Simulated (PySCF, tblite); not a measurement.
# C₈H₁₄O₄: Lewis adducts, part 2 of 3

tblite 0.8.0 and PySCF 2.14.0. Atoms count from 0. Earlier steps stand in the parts before.

## 6. Geometry optimisation with GFN2-xTB

This step treats C₈H₁₅O₄−, `CCCOC(=O)[C@H]([O-])OCCC`.

Job settings and geometry (Å):

```
{"job": {"kind": "relax", "xc": "GFN2-xTB", "basis": "xTB"}, "charge": -1, "multiplicity": 1}
C     -5.295900     0.428200    -0.099800
C     -3.892600     0.384900    -0.630400
C     -2.879000     0.075500     0.502300
O     -1.586600     0.064100    -0.084800
C     -0.600600    -0.284200     0.759500
O     -0.718300    -0.552700     1.904000
C      0.743400    -0.247900    -0.016100
O      0.919300     0.315800    -1.049100
O      1.668300    -0.927600     0.671900
C      2.968700    -0.967500     0.128600
C      3.774900     0.263200     0.481700
C      5.198900     0.176200    -0.033900
H     -6.026500     0.651900    -0.895500
H     -5.431300     1.219300     0.657000
H     -5.626000    -0.503500     0.362400
H     -3.790400    -0.398600    -1.362300
H     -3.604300     1.335800    -1.083100
H     -2.926700     0.843100     1.283600
H     -3.102800    -0.878800     0.995100
H      3.437100    -1.869500     0.558600
H      2.899200    -1.066200    -0.964900
H      3.776500     0.382200     1.584500
H      3.291500     1.171100     0.095700
H      5.725600    -0.704200     0.372600
H      5.231000     0.109300    -1.128800
H      5.761700     1.076400     0.249300
H      0.817100     0.752500     0.454400
```

The log of the run:

```text
step      E/eV     max force
  0   -1119.63044   11.972
  1   -1120.79014    6.439
  2   -1121.49987    3.720
  3   -1121.96986    1.872
  4   -1122.12160    1.317
  5   -1122.22100    0.685
  6   -1122.25547    0.552
  7   -1122.28263    0.504
  8   -1122.29734    0.474
  9   -1122.31316    0.326
 10   -1122.32156    0.244
 11   -1122.32843    0.181
 12   -1122.33219    0.183
 13   -1122.33463    0.128
 14   -1122.33626    0.101
 15   -1122.33735    0.095
 16   -1122.33843    0.111
 17   -1122.33956    0.085
 18   -1122.34076    0.106
 19   -1122.34201    0.093
 20   -1122.34317    0.112
 21   -1122.34416    0.107
 22   -1122.34507    0.083
 23   -1122.34602    0.087
 24   -1122.34700    0.097
 25   -1122.34797    0.090
 26   -1122.34888    0.087
 27   -1122.34968    0.083
 28   -1122.35036    0.067
 29   -1122.35097    0.062
 30   -1122.35152    0.051
 31   -1122.35203    0.070
 32   -1122.35256    0.082
 33   -1122.35317    0.072
 34   -1122.35389    0.079
 35   -1122.35471    0.069
 36   -1122.35556    0.056
 37   -1122.35641    0.065
 38   -1122.35723    0.073
 39   -1122.35801    0.073
 40   -1122.35876    0.074
 41   -1122.35949    0.081
 42   -1122.36025    0.083
 43   -1122.36102    0.079
 44   -1122.36174    0.065
 45   -1122.36245    0.052
 46   -1122.36325    0.060
 47   -1122.36409    0.070
 48   -1122.36485    0.074
 49   -1122.36547    0.055
 50   -1122.36598    0.042
 51   -1122.36648    0.077
 52   -1122.36690    0.049
 53   -1122.36730    0.041
 54   -1122.36761    0.034
 55   -1122.36793    0.034
 56   -1122.36820    0.040
 57   -1122.36852    0.044
 58   -1122.36879    0.033
 59   -1122.36903    0.035
 60   -1122.36923    0.028
 61   -1122.36939    0.034
 62   -1122.36952    0.027
 63   -1122.36967    0.027
 64   -1122.36983    0.025
 65   -1122.36998    0.028
 66   -1122.37014    0.031
 67   -1122.37033    0.032
 68   -1122.37058    0.044
 69   -1122.37090    0.043
 70   -1122.37126    0.041
 71   -1122.37164    0.039
 72   -1122.37203    0.041
 73   -1122.37240    0.053
 74   -1122.37268    0.036
 75   -1122.37285    0.028
 76   -1122.37295    0.023
 77   -1122.37304    0.030
 78   -1122.37313    0.024
 79   -1122.37324    0.018
 80   -1122.37331    0.020
 81   -1122.37341    0.022
 82   -1122.37351    0.023
 83   -1122.37362    0.023
 84   -1122.37375    0.026
 85   -1122.37387    0.028
 86   -1122.37399    0.027
 87   -1122.37410    0.026
 88   -1122.37422    0.023
 89   -1122.37436    0.022
 90   -1122.37449    0.024
 91   -1122.37459    0.026
 92   -1122.37467    0.023
 93   -1122.37475    0.020
 94   -1122.37482    0.016
 95   -1122.37487    0.012
 96   -1122.37491    0.015
 97   -1122.37494    0.013
 98   -1122.37499    0.014
 99   -1122.37505    0.018
100   -1122.37512    0.018
101   -1122.37520    0.019
102   -1122.37531    0.021
103   -1122.37543    0.030
104   -1122.37557    0.034
105   -1122.37570    0.024
106   -1122.37586    0.024
107   -1122.37603    0.034
108   -1122.37619    0.038
109   -1122.37633    0.036
110   -1122.37646    0.026
111   -1122.37660    0.035
112   -1122.37671    0.034
113   -1122.37690    0.034
114   -1122.37704    0.040
115   -1122.37718    0.041
116   -1122.37732    0.028
117   -1122.37743    0.027
118   -1122.37750    0.017
119   -1122.37757    0.021
120   -1122.37767    0.023
121   -1122.37781    0.037
122   -1122.37799    0.040
123   -1122.37823    0.036
124   -1122.37854    0.048
125   -1122.37892    0.058
126   -1122.37933    0.059
127   -1122.37968    0.058
128   -1122.38010    0.042
129   -1122.38053    0.055
130   -1122.38084    0.046
131   -1122.38112    0.026
132   -1122.38126    0.019
133   -1122.38134    0.018
134   -1122.38142    0.021
135   -1122.38149    0.019
136   -1122.38155    0.016
137   -1122.38160    0.017
138   -1122.38164    0.023
139   -1122.38170    0.016
140   -1122.38182    0.019
141   -1122.38189    0.021
142   -1122.38198    0.024
143   -1122.38206    0.029
144   -1122.38217    0.028
145   -1122.38231    0.037
146   -1122.38239    0.051
147   -1122.38267    0.039
148   -1122.38310    0.041
149   -1122.38277    0.252
150   -1122.38408    0.078
151   -1122.38471    0.067
152   -1122.38046    0.462
153   -1122.38531    0.056
154   -1122.38553    0.070
155   -1122.38626    0.063
156   -1122.38655    0.200
157   -1122.38691    0.158
158   -1122.38761    0.089
159   -1122.38881    0.065
160   -1122.38923    0.255
161   -1122.39019    0.055
162   -1122.39084    0.071
163   -1122.38869    0.609
164   -1122.39311    0.051
165   -1122.39432    0.081
166   -1122.39161    0.653
167   -1122.39661    0.128
168   -1122.39779    0.136
169   -1122.39383    0.804
170   -1122.40027    0.134
171   -1122.40171    0.165
172   -1122.40158    0.703
173   -1122.40671    0.224
174   -1122.40948    0.211
175   -1122.41415    0.800
176   -1122.42210    0.145
177   -1122.42904    0.106
178   -1122.43480    0.884
179   -1122.44405    0.112
180   -1122.45039    0.113
181   -1122.44877    1.197
182   -1122.46037    0.141
183   -1122.46461    0.160
184   -1122.46867    0.871
185   -1122.47632    0.273
186   -1122.48206    0.183
187   -1122.48940    0.902
188   -1122.49727    0.144
189   -1122.50114    0.189
190   -1122.50831    0.727
191   -1122.51107    0.281
192   -1122.51659    0.177
193   -1122.52118    0.286
194   -1122.52616    0.384
195   -1122.53122    0.168
196   -1122.53412    0.192
197   -1122.53755    0.119
198   -1122.53993    0.085
199   -1122.54191    0.250
200   -1122.54283    0.218
201   -1122.54551    0.142
202   -1122.54783    0.228
203   -1122.55187    0.227
204   -1122.55501    0.140
205   -1122.55846    0.135
206   -1122.56139    0.141
207   -1122.56390    0.096
208   -1122.56570    0.104
209   -1122.56765    0.120
210   -1122.56945    0.089
211   -1122.57054    0.067
212   -1122.57176    0.065
213   -1122.57293    0.065
214   -1122.57409    0.090
215   -1122.57534    0.090
216   -1122.57660    0.070
217   -1122.57774    0.103
218   -1122.57879    0.068
219   -1122.57984    0.076
220   -1122.58091    0.054
221   -1122.58171    0.050
222   -1122.58240    0.052
223   -1122.58293    0.042
224   -1122.58344    0.041
225   -1122.58398    0.052
226   -1122.58463    0.066
227   -1122.58544    0.062
228   -1122.58636    0.058
229   -1122.58722    0.050
230   -1122.58794    0.049
231   -1122.58860    0.066
232   -1122.58931    0.071
233   -1122.59009    0.056
234   -1122.59085    0.047
235   -1122.59158    0.058
236   -1122.59241    0.086
237   -1122.59332    0.075
238   -1122.59416    0.052
239   -1122.59472    0.045
240   -1122.59515    0.049
241   -1122.59552    0.039
242   -1122.59588    0.031
243   -1122.59616    0.029
244   -1122.59640    0.037
245   -1122.59668    0.041
246   -1122.59702    0.043
247   -1122.59741    0.046
248   -1122.59784    0.039
249   -1122.59830    0.059
250   -1122.59882    0.064
251   -1122.59933    0.057
252   -1122.59987    0.057
253   -1122.60047    0.058
254   -1122.60121    0.059
255   -1122.60196    0.060
256   -1122.60288    0.059
257   -1122.60365    0.060
258   -1122.60448    0.052
259   -1122.60578    0.066
260   -1122.60724    0.054
261   -1122.60807    0.106
262   -1122.60943    0.081
263   -1122.61057    0.061
264   -1122.61263    0.107
265   -1122.61338    0.085
266   -1122.61473    0.073
267   -1122.61628    0.122
268   -1122.61759    0.091
269   -1122.61920    0.073
270   -1122.62025    0.168
271   -1122.62117    0.066
272   -1122.62175    0.047
273   -1122.62253    0.089
274   -1122.62289    0.053
275   -1122.62329    0.035
276   -1122.62362    0.053
277   -1122.62387    0.070
278   -1122.62428    0.073
279   -1122.62475    0.059
280   -1122.62524    0.036
281   -1122.62567    0.038
282   -1122.62607    0.049
283   -1122.62643    0.044
284   -1122.62672    0.033
285   -1122.62695    0.031
286   -1122.62714    0.029
287   -1122.62737    0.037
288   -1122.62763    0.040
289   -1122.62790    0.031
290   -1122.62820    0.038
291   -1122.62855    0.039
292   -1122.62897    0.039
293   -1122.62943    0.039
294   -1122.62985    0.045
295   -1122.63015    0.043
296   -1122.63043    0.042
297   -1122.63072    0.032
298   -1122.63105    0.039
299   -1122.63141    0.049
300   -1122.63187    0.054
301   -1122.63241    0.062
302   -1122.63303    0.063
303   -1122.63363    0.051
304   -1122.63420    0.046
305   -1122.63480    0.049
306   -1122.63546    0.061
307   -1122.63618    0.065
308   -1122.63698    0.053
309   -1122.63789    0.078
310   -1122.63904    0.074
311   -1122.64063    0.087
312   -1122.64262    0.071
313   -1122.64403    0.084
314   -1122.64549    0.091
315   -1122.64682    0.090
316   -1122.64863    0.087
317   -1122.65078    0.094
318   -1122.65234    0.074
319   -1122.65435    0.099
320   -1122.65441    0.169
321   -1122.65672    0.154
322   -1122.65836    0.124
323   -1122.65939    0.079
324   -1122.66003    0.060
325   -1122.66083    0.048
326   -1122.66128    0.045
327   -1122.66161    0.031
328   -1122.66192    0.033
329   -1122.66217    0.032
330   -1122.66235    0.025
331   -1122.66251    0.022
332   -1122.66266    0.027
333   -1122.66280    0.033
334   -1122.66298    0.032
335   -1122.66314    0.030
336   -1122.66331    0.032
337   -1122.66346    0.029
338   -1122.66361    0.027
339   -1122.66377    0.023
340   -1122.66393    0.024
341   -1122.66409    0.024
342   -1122.66425    0.024
343   -1122.66446    0.038
344   -1122.66473    0.047
345   -1122.66505    0.050
346   -1122.66537    0.044
347   -1122.66567    0.031
348   -1122.66592    0.037
349   -1122.66614    0.043
350   -1122.66634    0.034
```

The steps of the relaxation: (not every step is listed)

```csv
step,energy from step 0 (eV),largest force (eV/Å)
0,0.0000,11.9717
1,-1.1597,6.4388
2,-1.8694,3.7202
3,-2.3394,1.8724
4,-2.4912,1.3171
5,-2.5906,0.6850
6,-2.6250,0.5519
7,-2.6522,0.5040
8,-2.6669,0.4741
41,-2.7291,0.0807
74,-2.7422,0.0359
107,-2.7456,0.0339
140,-2.7514,0.0187
173,-2.7763,0.2241
206,-2.9310,0.1413
239,-2.9643,0.0446
272,-2.9913,0.0475
305,-3.0044,0.0493
338,-3.0332,0.0268
345,-3.0346,0.0497
346,-3.0349,0.0440
347,-3.0352,0.0308
348,-3.0355,0.0371
349,-3.0357,0.0428
350,-3.0359,0.0341
```

Close pairs (by a distance rule), those that changed most:

```csv
bond,before (Å),after (Å),change (Å)
C6–O8,1.338,1.463,+0.125
C6–O7,1.190,1.307,+0.117
C4–C6,1.552,1.508,-0.044
C4–O5,1.181,1.222,+0.040
O3–C4,1.344,1.368,+0.024
C1–C2,1.551,1.528,-0.023
C0–C1,1.501,1.523,+0.022
C10–H21,1.109,1.093,-0.016
```

The next job starts from the end point, and lists it.

The optimisation stopped before it met its thresholds, so this geometry is not quite a stationary point, and what follows inherits that.

## 7. Infrared spectrum with GFN2-xTB

Job settings and geometry (Å):

```
{"job": {"kind": "ir", "xc": "GFN2-xTB", "basis": "xTB"}, "charge": -1, "multiplicity": 1}
C     -3.992789    -0.497524    -0.920665
C     -2.546687    -0.155850    -0.587830
C     -2.182965    -0.532905     0.847607
O     -0.869784    -0.106392     1.158737
C     -0.746204     1.180791     1.606183
O     -1.713162     1.804199     2.016578
C      0.587157     1.798999     1.268652
O      0.284074     2.108199     0.035503
O      1.739977     0.924736     1.485564
C      1.981825     0.041056     0.424828
C      3.486649    -0.129108     0.215508
C      3.793328    -1.053758    -0.955738
H     -4.229032    -0.203998    -1.941902
H     -4.664991     0.029406    -0.247112
H     -4.170150    -1.567868    -0.814367
H     -1.866775    -0.671167    -1.269379
H     -2.368835     0.915948    -0.693582
H     -2.883840    -0.057298     1.546913
H     -2.196795    -1.619477     0.992822
H      1.520893    -0.938786     0.634900
H      1.509574     0.465314    -0.474383
H      3.921517    -0.530884     1.134363
H      3.926913     0.854164     0.040503
H      3.357476    -2.037671    -0.789527
H      3.374813    -0.647290    -1.874303
H      4.868783    -1.171622    -1.087185
H      0.811389     2.647259     1.959959
```

The log of the run:

```text
mode    cm-1     km/mol
  1      13.0      5.38
  2      39.6      5.84
  3      43.8      3.79
  4      57.6      0.45
  5      72.8      4.81
  6      78.9      1.61
  7     109.0      0.57
  8     163.1     33.09
  9     187.1     42.28
 10     219.2      4.58
 11     225.5      0.40
 12     231.3      7.30
 13     293.9      9.42
 14     306.7      9.60
 15     325.6      8.29
 16     369.0     13.07
 17     452.1     10.58
 18     459.9      9.56
 19     616.9     53.27
 20     640.1     12.36
 21     716.8     77.94
 22     773.2     38.36
 23     792.0      7.70
 24     816.1     88.43
 25     849.1    203.19
 26     905.2      4.90
 27     913.9     12.68
 28     924.0     15.02
 29     933.2      7.96
 30    1040.0     91.51
 31    1062.4     92.35
 32    1090.2      2.61
 33    1092.0     20.77
 34    1120.6      1.30
 35    1121.4      3.40
 36    1134.6    237.08
 37    1161.6      4.19
 38    1164.0      3.90
 39    1230.5     22.40
 40    1233.1     22.41
 41    1237.1     50.82
 42    1255.1     26.28
 43    1276.5      6.81
 44    1284.0    174.48
 45    1290.9     15.12
 46    1296.7     52.01
 47    1306.9     28.95
 48    1351.0      8.27
 49    1353.5      0.55
 50    1402.7      0.03
 51    1403.2      0.10
 52    1446.7      2.48
 53    1476.4      2.20
 54    1489.7      0.70
 55    1498.3      0.30
 56    1505.7      1.02
 57    1506.2      0.55
 58    1510.6      1.17
 59    1512.5      0.82
 60    1694.3    432.94
 61    2635.4    314.47
 62    2815.6     87.91
 63    2860.4     30.84
 64    2893.1     30.86
 65    2914.4     75.56
 66    2959.4     59.22
 67    2980.4     31.71
 68    2985.2     24.98
 69    2995.7     21.43
 70    3000.9     98.83
 71    3008.2     59.98
 72    3017.1     70.80
 73    3019.5     58.06
 74    3028.4     40.11
 75    3032.8     44.06
ZPE 581.528  H(298)-E 622.658  G(298)-E 473.793 kJ/mol  S 499.30 J/(mol K)
```

Which atoms move in the most intense modes:

```csv
cm⁻¹,km/mol,atoms
849,203.2,"C6 45 %, O8 11 %"
1040,91.5,"C2 44 %, O3 41 %"
1062,92.3,"C9 40 %, O8 27 %"
1135,237.1,"C4 57 %, C6 23 %"
1284,174.5,"C6 34 %, O7 19 %, H17 13 %, H26 12 %"
1694,432.9,"C4 63 %, O5 35 %"
2635,314.5,H26 94 %
3001,98.8,H25 84 %
```

## 8. Optimising the geometry at PBE0-D3(BJ)/ma-def2-SVP

This step treats C8H15O4−, `CCCOC(=O)[C@H]([O-])OCCC`.

The job, as its differences from that of step 7:

```diff
@@ -1,2 +1,2 @@
-{"job": {"kind": "ir", "xc": "GFN2-xTB", "basis": "xTB"}, "charge": -1, "multiplicity": 1}
+{"job": {"xc": "PBE0", "basis": "ma-def2-SVP", "d3": "d3bj", "grid": 1, "kind": "geom"}, "charge": -1, "multiplicity": 1}
 C     -3.992789    -0.497524    -0.920665
```

The log of the run:

```text
step   0  E = -613.69937437  max force = 0.014668
step   1  E = -613.70565474  max force = 0.009918
step   2  E = -613.70674594  max force = 0.003789
step   3  E = -613.70698990  max force = 0.004632
step   4  E = -613.70726104  max force = 0.001789
step   5  E = -613.70741135  max force = 0.001592
step   6  E = -613.70746528  max force = 0.002018
step   7  E = -613.70760578  max force = 0.001695
step   8  E = -613.70759874  max force = 0.000744
step   9  E = -613.70764212  max force = 0.000389
step  10  E = -613.70765072  max force = 0.000281
optimisation converged
```

Wall time 16 min (1 thread of Arm Neoverse N1, shared host); peak memory 1.6 GiB.

Step by step:

```csv
step,energy from step 0 (eV),largest force component (eV/Å)
0,0.0000,0.7543
1,-0.1709,0.5100
2,-0.2006,0.1948
3,-0.2072,0.2382
4,-0.2146,0.0920
5,-0.2187,0.0819
6,-0.2202,0.1038
7,-0.2240,0.0872
8,-0.2238,0.0383
9,-0.2250,0.0200
10,-0.2252,0.0144
```

Distances of close pairs at the start and the end, largest changes first:

```csv
bond,before (Å),after (Å),change (Å)
C6–O8,1.463,1.508,+0.045
C4–C6,1.508,1.542,+0.034
C6–O7,1.307,1.288,-0.019
C0–H13,1.088,1.103,+0.015
O3–C4,1.368,1.354,-0.015
C11–H24,1.088,1.103,+0.015
C11–H23,1.089,1.103,+0.015
C0–H14,1.090,1.103,+0.013
```

The next job starts from the end point, and lists it.

```csv
at the end point,value
point group (found at 0.08 Å tolerance),C1
"rotational constants (GHz, main isotopes)","1.619, 0.403, 0.358"
```

## 9. Single point (C₈H₁₅O₄−): wB97X-D3(BJ)/ma-def2-SVP

Geometry: PBE0-D3(BJ)/ma-def2-SVP.

Job settings and geometry (Å):

```
{"job": {"kind": "sp", "xc": "wB97X", "basis": "ma-def2-SVP", "d3": "d3bj", "grid": 2}, "charge": -1, "multiplicity": 1}
C     -4.453618    -0.553537    -0.782186
C     -3.066669     0.067373    -0.732279
C     -2.202823    -0.533504     0.363132
O     -0.911759     0.031172     0.386967
C     -0.774487     1.222410     1.014884
O     -1.701914     1.732185     1.609355
C      0.607431     1.867919     0.787469
O      0.782744     2.186331    -0.447877
O      1.608765     0.904112     1.373363
C      2.153134     0.002486     0.466751
C      3.653673    -0.130396     0.683533
C      4.303163    -1.136490    -0.254972
H     -5.072097    -0.097724    -1.571178
H     -4.986508    -0.416821     0.173437
H     -4.409089    -1.637683    -0.982629
H     -2.549093    -0.056502    -1.697653
H     -3.139295     1.151115    -0.553004
H     -2.690624    -0.397015     1.343974
H     -2.055036    -1.612749     0.191486
H      1.678133    -1.000195     0.566164
H      1.951651     0.363686    -0.560635
H      3.842666    -0.415122     1.734394
H      4.106255     0.866691     0.548886
H      3.872037    -2.143726    -0.123949
H      4.149561    -0.852940    -1.309519
H      5.389952    -1.217669    -0.086693
H      0.668035     2.688789     1.552682
```

The log of the run:

```text
coarse grid: 22336 points
cycle   1  E = -614.1456331154  dE =  1.914e+00  |g| = 1.302e+00  |ddm| = 5.881e+00
cycle   2  E = -614.0095830917  dE =  1.361e-01  |g| = 1.641e+00  |ddm| = 5.567e+00
cycle   3  E = -614.4909243808  dE = -4.813e-01  |g| = 1.417e-01  |ddm| = 3.623e+00
cycle   4  E = -614.4936246799  dE = -2.700e-03  |g| = 9.132e-02  |ddm| = 3.373e-01
cycle   5  E = -614.4951709081  dE = -1.546e-03  |g| = 1.197e-02  |ddm| = 1.361e-01
cycle   6  E = -614.4952121738  dE = -4.127e-05  |g| = 5.018e-03  |ddm| = 3.740e-02
cycle   7  E = -614.4952191691  dE = -6.995e-06  |g| = 1.409e-03  |ddm| = 1.371e-02
final grid: 215080 points
cycle   8  E = -614.6097718923  dE = -4.746e-05  |g| = 1.003e-02  |ddm| = 7.937e-02
cycle   9  E = -614.6097691257  dE =  2.767e-06  |g| = 1.119e-02  |ddm| = 2.607e-02
cycle  10  E = -614.6097908420  dE = -2.172e-05  |g| = 4.786e-04  |ddm| = 1.404e-02
cycle  11  E = -614.6097908939  dE = -5.199e-08  |g| = 3.087e-04  |ddm| = 1.351e-03
cycle  12  E = -614.6097909161  dE = -2.216e-08  |g| = 9.478e-05  |ddm| = 8.141e-04
cycle  13  E = -614.6097909182  dE = -2.057e-09  |g| = 2.865e-05  |ddm| = 1.621e-04
converged SCF energy = -614.6097909182
```

It took 97 s on 1 thread of Arm Neoverse N1, shared host; peak memory 1.5 GiB.

## 10. Single point (C8H15O4−): wB97X-D3(BJ)/ma-def2-SVP in dichloromethane

Geometry: PBE0-D3(BJ)/ma-def2-SVP.

The job, as its differences from that of step 9:

```diff
@@ -1,2 +1,2 @@
-{"job": {"kind": "sp", "xc": "wB97X", "basis": "ma-def2-SVP", "d3": "d3bj", "grid": 2}, "charge": -1, "multiplicity": 1}
+{"job": {"kind": "sp", "xc": "wB97X", "basis": "ma-def2-SVP", "d3": "d3bj", "grid": 2, "solvent": "dichloromethane"}, "charge": -1, "multiplicity": 1}
 C     -4.453618    -0.553537    -0.782186
```

The log of the run:

```text
final grid: 215080 points
cycle   1  E = -614.6974876350  dE = -4.598e-03  |g| = 3.651e-02  |ddm| = 1.180e+00
cycle   2  E = -614.6978838086  dE = -3.962e-04  |g| = 3.078e-02  |ddm| = 2.611e-01
cycle   3  E = -614.6980756139  dE = -1.918e-04  |g| = 8.287e-03  |ddm| = 6.805e-02
cycle   4  E = -614.6981067794  dE = -3.117e-05  |g| = 3.552e-03  |ddm| = 5.848e-02
cycle   5  E = -614.6981113670  dE = -4.588e-06  |g| = 9.851e-04  |ddm| = 2.035e-02
cycle   6  E = -614.6981117163  dE = -3.493e-07  |g| = 4.136e-04  |ddm| = 5.951e-03
cycle   7  E = -614.6981118067  dE = -9.045e-08  |g| = 1.240e-04  |ddm| = 3.853e-03
cycle   8  E = -614.6981118229  dE = -1.616e-08  |g| = 4.744e-05  |ddm| = 1.679e-03
cycle   9  E = -614.6981118248  dE = -1.934e-09  |g| = 2.443e-05  |ddm| = 2.879e-04
converged SCF energy = -614.6981118248
```

Run time: 74 s. Hardware: 1 thread of Arm Neoverse N1, shared host; peak memory 1.9 GiB.

[end of part 2 of 3]
